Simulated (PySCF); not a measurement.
# doublet CH5BClN+ at USVWN5/def2-SVP

We compute the energy of doublet CH5BClN+. 

Program for the calculation: PySCF 2.14.0.

### 1 Starting point

CH5BClN+: 9 atoms, total charge +1, spin state doublet. As SMILES of the parent species, `CNBCl`. Geometry: relaxed at PBE0-D4/def2-TZVP. That shape belongs to the parent species and isn't relaxed for this state.

Bond lengths: C1–N2 1.445 Å, N2–B3 1.381 Å, B3–Cl4 1.771 Å, C1–H5 1.094 Å, C1–H6 1.094 Å, C1–H7 1.090 Å, N2–H8 1.009 Å, B3–H9 1.192 Å. Some angles: C1–N2–B3 126.0°, N2–B3–Cl4 119.6°, C1–N2–H8 115.0°, B3–N2–H8 119.0°, N2–C1–H5 111.4°, N2–C1–H6 111.4°, N2–C1–H7 109.2°, N2–B3–H9 121.5°, Cl4–B3–H9 118.9°, H5–C1–H6 108.3°.

### 2 The energy at USVWN5/def2-SVP

run.py

```python
from pyscf import gto, dft

mol = gto.M(
    atom=[
    ('C', (0.510100, 0.482100, -0.973400)),
    ('N', (-0.407900, -0.226000, -0.111700)),
    ('B', (-0.261100, -0.415200, 1.248200)),
    ('Cl', (-1.495300, -1.314500, 2.144800)),
    ('H', (0.907000, -0.170400, -1.756500)),
    ('H', (0.027900, 1.338900, -1.452800)),
    ('H', (1.346700, 0.849900, -0.380000)),
    ('H', (-1.220500, -0.605500, -0.573900)),
    ('H', (0.681600, 0.014200, 1.838200)),
],
    charge=1,
    max_memory=1860,
    spin=1,
    basis='def2-svp',
    verbose=4,
)

calc0 = dft.UKS(mol)
calc0.xc = 'svwn'
calc0.grids.level = 5
calc0.conv_tol = 1e-10
calc0.kernel()
if not calc0.converged:
    calc0 = calc0.newton().run(calc0.mo_coeff, calc0.mo_occ)

energy = calc0.e_tot
print(f'total energy: {energy:.8f} hartree')
```

Launch:

```bash
$ OMP_NUM_THREADS=1 python run.py
```

The log of the run:

```text
PySCF version 2.14.0

[... 125 lines left out ...]
converged SCF energy = -577.800286440049  <S^2> = 0.75262323  2S+1 = 2.0026215
total energy: -577.80028644 hartree
```

Run time: 20 s. Hardware: 1 thread of Intel Xeon Platinum 8488C (Sapphire Rapids), shared host; peak memory 0.28 GiB.

### 3 What came out

At USVWN5/def2-SVP:

```
                          quantity          value
                      total energy  -577.80029 Eh
HOMO energy (highest over α and β)      -13.21 eV
 LUMO energy (lowest over α and β)      -13.13 eV
                              ⟨S²⟩          0.753
```
